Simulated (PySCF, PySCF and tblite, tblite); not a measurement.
# C8H11N: conformers and averaged spectra, part 2 of 2

PySCF and tblite. Atoms count from 0. Earlier steps stand in the parts before.

## 6. Couplings, conformer 2: B3LYP/6-31G*+pcJ-1

What the job is given:

```
{"job": {"xc": "B3LYP", "basis": {"default": "6-31G*", "H": "pcJ-1"}, "nuclei": ["H", "F", "P", "Si", "B"], "kind": "j"}, "charge": 0, "multiplicity": 1}
C      2.487176    -0.953510    -0.554740
C      1.638925     0.228648    -0.103690
C      0.153741    -0.028719    -0.024059
C     -0.411567    -1.263885    -0.291379
C     -1.781126    -1.465201    -0.226415
C     -2.612896    -0.414377     0.111679
C     -2.070976     0.824599     0.391534
C     -0.695369     1.033896     0.330626
N     -0.189784     2.307827     0.546610
H      3.532939    -0.655880    -0.601248
H      2.402275    -1.783383     0.143046
H      2.186123    -1.290750    -1.543510
H      1.993769     0.550015     0.883722
H      1.802098     1.062809    -0.794040
H      0.220587    -2.095051    -0.560628
H     -2.192622    -2.439860    -0.441958
H     -3.682317    -0.557122     0.163410
H     -2.714620     1.651414     0.660040
H      0.753010     2.360290     0.896858
H     -0.824516     2.938918     1.011105
```

What it wrote:

```text
coarse grid: 16576 points
cycle   1  E = -366.2296722255  dE =  1.391e+00  |g| = 5.633e-01  |ddm| = 4.197e+00
cycle   2  E = -366.2110675994  dE =  1.860e-02  |g| = 6.314e-01  |ddm| = 1.270e+00
cycle   3  E = -366.3164218127  dE = -1.054e-01  |g| = 8.060e-02  |ddm| = 7.092e-01
cycle   4  E = -366.3175255074  dE = -1.104e-03  |g| = 4.953e-02  |ddm| = 1.361e-01
cycle   5  E = -366.3182190416  dE = -6.935e-04  |g| = 7.395e-03  |ddm| = 6.034e-02
cycle   6  E = -366.3182315373  dE = -1.250e-05  |g| = 3.181e-03  |ddm| = 1.040e-02
cycle   7  E = -366.3182339368  dE = -2.400e-06  |g| = 4.138e-04  |ddm| = 3.128e-03
final grid: 159752 points
cycle   8  E = -366.2455497022  dE = -6.038e-05  |g| = 8.002e-03  |ddm| = 4.899e-02
cycle   9  E = -366.2455461034  dE =  3.599e-06  |g| = 8.948e-03  |ddm| = 1.617e-02
cycle  10  E = -366.2455665565  dE = -2.045e-05  |g| = 6.390e-04  |ddm| = 8.615e-03
cycle  11  E = -366.2455666263  dE = -6.985e-08  |g| = 3.672e-04  |ddm| = 9.762e-04
cycle  12  E = -366.2455666608  dE = -3.451e-08  |g| = 9.494e-05  |ddm| = 4.688e-04
cycle  13  E = -366.2455666631  dE = -2.274e-09  |g| = 3.203e-05  |ddm| = 1.349e-04
cycle  14  E = -366.2455666634  dE = -2.555e-10  |g| = 6.045e-06  |ddm| = 3.691e-05
converged SCF energy = -366.2455666634

Indirect spin-spin couplings (Hz)
  i      j    bonds     total        FC       PSO       DSO        SD
  9 H   10 H    2    -14.183   -13.694     2.128    -2.617         -
  9 H   11 H    2    -14.267   -13.770     2.123    -2.620         -
  9 H   12 H    3      3.844     3.890     0.247    -0.293         -
  9 H   13 H    3      4.401     4.433     0.213    -0.245         -
  9 H   14 H    5     -0.357    -0.100     0.726    -0.983         -
  9 H   15 H    6     -0.188     0.085     0.638    -0.911         -
  9 H   16 H    7     -0.267     0.033     0.632    -0.933         -
  9 H   17 H    6     -0.164     0.131     0.651    -0.946         -
  9 H   19 H    6     -0.316    -0.015     0.756    -1.057         -
 10 H   11 H    2    -12.658   -12.205     2.089    -2.542         -
 10 H   12 H    3      4.235     4.285     0.215    -0.265         -
 10 H   13 H    3     14.660    15.511     1.862    -2.714         -
 10 H   14 H    5      0.491    -0.262    -1.594     2.347         -
 10 H   16 H    7     -0.239     0.025     0.503    -0.767         -
 10 H   17 H    6     -0.346    -0.038     0.618    -0.926         -
 10 H   19 H    6     -0.313     0.030     0.775    -1.118         -
 11 H   12 H    3     14.069    14.920     1.864    -2.715         -
 11 H   13 H    3      3.746     3.820     0.261    -0.334         -
 11 H   14 H    5      0.508    -0.216    -1.506     2.230         -
 11 H   16 H    7     -0.238     0.022     0.490    -0.750         -
 11 H   17 H    6     -0.340    -0.038     0.602    -0.904         -
 11 H   18 H    6     -0.218    -0.050     0.501    -0.669         -
 11 H   19 H    6     -0.370    -0.011     0.824    -1.183         -
 12 H   13 H    2    -16.401   -16.301     1.672    -1.772         -
 12 H   14 H    4     -1.604    -1.288     0.676    -0.993         -
 12 H   15 H    5      0.214     0.604     0.763    -1.153         -
 12 H   16 H    6     -1.325    -0.944     0.714    -1.095         -
 12 H   18 H    5      0.835    -0.183    -2.246     3.264         -
 13 H   14 H    4     -1.557    -1.206     0.759    -1.110         -
 13 H   15 H    5      0.189     0.587     0.778    -1.176         -
 13 H   16 H    6     -1.247    -0.867     0.713    -1.094         -
 13 H   18 H    5      1.058     0.322    -1.434     2.170         -
 13 H   19 H    5     -0.408     0.009     1.046    -1.464         -
 14 H   15 H    3      8.761     8.903     0.024    -0.166         -
 14 H   16 H    4      0.520     1.153     1.164    -1.796         -
 14 H   17 H    5     -0.257     0.389     1.176    -1.821         -
 14 H   18 H    5     -0.216     0.136     0.762    -1.114         -
 14 H   19 H    5      0.211     0.737     1.064    -1.590         -
 15 H   16 H    3      8.368     8.600     0.216    -0.448         -
 15 H   17 H    4      0.388     1.046     1.185    -1.843         -
 15 H   18 H    6     -0.675    -0.213     0.856    -1.318         -
 15 H   19 H    6     -0.456    -0.022     0.854    -1.289         -
 16 H   17 H    3      8.733     8.930     0.120    -0.317         -
 16 H   19 H    5     -0.168     0.106     0.585    -0.858         -
 17 H   18 H    4     -0.635     0.037     1.319    -1.991         -
 17 H   19 H    4      0.381    -0.325    -1.389     2.094         -
 18 H   19 H    2     -1.650    -1.304     4.654    -4.999         -
```

It took 61 s on 1 thread of Arm Neoverse V2, shared host; peak memory 1.1 GiB.

This run: HOMO -5.28 eV, LUMO 0.44 eV; dipole 1.77 D.

## 7. The ensemble: properties at PBE0/pcSseg-1 in chloroform

What the job is given:

```
{"job": {"study": "conf", "smiles": "CCc1ccccc1N", "search": {"seed": 2027, "n_embed": 90, "ff_keep": 18, "window": 3.0, "nmax": 8, "temps": [180, 230, 298.15, 330, 400], "t_ref": 298.15, "order": 0.0005}, "level": {"nmr": {"xc": "PBE0", "basis": "pcSseg-1", "solvent": "chloroform"}, "j": {"xc": "B3LYP", "basis": {"default": "6-31G*", "H": "pcJ-1"}, "nuclei": ["H", "F", "P", "Si", "B"]}}, "kind": "conf"}, "charge": 0, "multiplicity": 1}
C      2.335964    -0.517368     0.755566
C      1.471145    -0.814009    -0.472557
C      0.039092    -0.406483    -0.245626
C     -0.877513    -1.339938     0.210785
C     -2.199481    -1.006810     0.448893
C     -2.620961     0.291999     0.225693
C     -1.722877     1.240439    -0.220551
C     -0.387936     0.912880    -0.456715
N      0.467355     1.875534    -0.967960
H      2.315116     0.541537     1.006476
H      1.964293    -1.070635     1.615087
H      3.368846    -0.808617     0.575933
H      1.876064    -0.300694    -1.347518
H      1.507667    -1.886181    -0.675108
H     -0.545330    -2.355131     0.379084
H     -2.893133    -1.754532     0.802720
H     -3.649579     0.569779     0.403579
H     -2.049090     2.257401    -0.392126
H      0.147382     2.826132    -0.871164
H      1.447826     1.755375    -0.777527
```

What it wrote:

```text
conformer  sym    E(xTB)   E(DFT)   G(298.15 K)  weight  dipole/D
    1     C1      0.000    0.000    0.000   0.6508    2.288
    2     C1      1.031    0.167    0.369   0.3492    2.335

mean shielding (ppm) by class
class atoms           180 K      230 K   298.15 K      330 K      400 K
  0 C  0            171.171    171.297    171.402    171.437    171.495
  1 C  1            159.001    159.085    159.155    159.179    159.217
  2 C  2             55.409     55.461     55.504     55.519     55.543
  3 C  3               53.0      53.13     53.239     53.276     53.336
  4 C  4             65.143     65.151     65.157      65.16     65.163
  5 C  5             54.398     54.412     54.423     54.427     54.433
  6 C  6             68.751     68.769     68.785      68.79     68.798
  7 C  7             36.414     36.384     36.359     36.351     36.337
  8 N  8            193.791    193.753     193.72    193.709    193.692
  9 H  9,10,11       30.457     30.448      30.44     30.438     30.433
 10 H  12,13         29.144     29.148     29.151     29.153     29.154
 11 H  14            24.273     24.274     24.274     24.274     24.274
 12 H  15            24.715     24.713     24.711     24.711      24.71
 13 H  16            24.271      24.27     24.269     24.269     24.268
 14 H  17            24.755     24.754     24.754     24.753     24.753
 15 H  18,19         27.885     27.886     27.888     27.888     27.889
```

Run time: 3.3 min. Hardware: 1 thread of Arm Neoverse V2, shared host. This counts the runs that the step sums up.

The search (ETKDG and KDG, MMFF94s, GFN2-xTB) embedded 90 structures, kept 2 distinct ones after the force field and 2 after xTB; 2 were carried on (window 3.0 kcal/mol at the search's own energies). Energies: PBE0/pcSseg-1 in chloroform with D3(BJ).

Conformer by conformer (298 K):

| no. | group | mirror pair | ΔE xTB | ΔE DFT | ΔG | weight (%) | μ (D) | C0–C1–C2–C3 (°) | C2–C7–N8–H18 (°) | A, B, C (GHz) |
| --- | --- | --- | --- | --- | --- | --- | --- | --- | --- | --- |
| 1 | C1 | yes | 0.00 | 0.00 | 0.00 | 65.1 | 2.29 | -94 | -166 | 2.63, 1.45, 1.01 |
| 2 | C1 | yes | 1.03 | 0.17 | 0.37 | 34.9 | 2.33 | 2 | -30 | 2.50, 1.48, 0.94 |

Energies in kcal/mol. ΔG holds xTB vibrations and rotation, symmetry numbers and mirror pairs.

Weights (%) by temperature:

| no. | 180 K | 230 K | 298 K | 330 K | 400 K |
| --- | --- | --- | --- | --- | --- |
| 1 | 69.4 | 67.1 | 65.1 | 64.4 | 63.3 |
| 2 | 30.6 | 32.9 | 34.9 | 35.6 | 36.7 |

Other ways of weighting, at the same temperature:

| scheme | 1 | 2 | mean μ (D) |
| --- | --- | --- | --- |
| DFT free energy | 65 | 35 | 2.30 |
| DFT energy, symmetry counted | 57 | 43 | 2.31 |
| DFT energy alone | 57 | 43 | 2.31 |
| xTB energy, symmetry counted | 85 | 15 | 2.29 |
| xTB free energy | 89 | 11 | 2.29 |
| lowest conformer only | 100 | 0 | 2.29 |
| equal weights | 50 | 50 | 2.31 |
| conformers found from three starts alone | 100 | 0 | 2.29 |

Shifts against references run at the same level ($^{1}$H TMS 31.70, $^{15}$N NH3 269.8, $^{13}$C TMS 187.6 ppm of shielding), by class of atoms, at 298 K:

| atoms | environment | no. 1 | no. 2 | average |
| --- | --- | --- | --- | --- |
| C7 | aromatic carbon bearing nitrogen | 150.8 | 152.1 | 151.2 |
| C3 | aromatic CH | 136.3 | 130.8 | 134.4 |
| C5 | aromatic CH | 133.4 | 132.8 | 133.2 |
| C2 | substituted aromatic carbon | 132.8 | 130.7 | 132.1 |
| C4 | aromatic CH | 122.5 | 122.2 | 122.4 |
| C6 | aromatic CH | 119.1 | 118.3 | 118.8 |
| C1 | sp3 CH2 on an aromatic ring | 29.7 | 26.1 | 28.4 |
| C0 | methyl carbon | 18.0 | 12.7 | 16.2 |
| H16 | hydrogen on an aromatic CH | 7.41 | 7.46 | 7.43 |
| H14 | hydrogen on an aromatic CH | 7.43 | 7.41 | 7.42 |
| H15 | hydrogen on an aromatic CH | 6.96 | 7.04 | 6.99 |
| H17 | hydrogen on an aromatic CH | 6.93 | 6.97 | 6.94 |
| H18, H19 | hydrogen on an aniline-type nitrogen | 3.84 | 3.76 | 3.81 |
| H12, H13 | hydrogen on an sp3 CH2 on an aromatic ring | 2.61 | 2.44 | 2.55 |
| H9, H10, H11 | hydrogen on a methyl carbon | 1.12 | 1.51 | 1.26 |
| N8 | aniline-type nitrogen | 75.6 | 77.2 | 76.1 |

Couplings (Hz, B3LYP/6-31G*+pcJ-1; one pair named for each class), from conformers that hold 100 % of the weight:

| pair | bonds | no. 1 | no. 2 | average |
| --- | --- | --- | --- | --- |
| H12–H13 | 2 | -13.7 | -16.4 | -14.6 |
| H9–H10 | 2 | -13.6 | -13.7 | -13.6 |
| H18–H19 | 2 | -0.9 | -1.6 | -1.2 |
| H16–H17 | 3 | 8.8 | 8.7 | 8.8 |
| H14–H15 | 3 | 8.4 | 8.8 | 8.5 |
| H15–H16 | 3 | 8.4 | 8.4 | 8.4 |
| H9–H12 | 3 | 7.8 | 7.5 | 7.7 |
| H12–H14 | 4 | -0.4 | -1.6 | -0.8 |
| H14–H16 | 4 | 0.6 | 0.5 | 0.6 |

Effective distances for nuclear Overhauser effects, ⟨r⁻⁶⟩^(−1/6) over all pairs of two classes (Å): H14···H15 2.45; H16···H17 2.46; H15···H16 2.48; H17···H18 2.57; H9···H12 2.60; H12···H18 2.63; H12···H14 2.77; H9···H14 2.85.

## 8. Summary of results

This closing draws on all 2 parts.

```
                                              quantity                                                     value
                                            conformers       2; the first in weight is no. 1 (C1), 65 % at 298 K
                               root-mean-square dipole                                                    2.31 D
averaged $^{13}$C shifts (PBE0/pcSseg-1 in chloroform)  151.2, 134.4, 133.2, 132.1, 122.4, 118.8, 28.4, 16.2 ppm
 averaged $^{1}$H shifts (PBE0/pcSseg-1 in chloroform)              7.43, 7.42, 6.99, 6.94, 3.81, 2.55, 1.26 ppm
```

In words: Conformer 1 leads with 65 % at 298 K, and its share goes from 69 % at 180 K to 63 % at 400 K. Among conformers over 5 %, C3 differs by 5.5 ppm, while the average moves by 0.3 ppm from 180 to 400 K. Protons on O, N, S or Se exchange and bind to solvent, so their values hold for the lone molecule only.
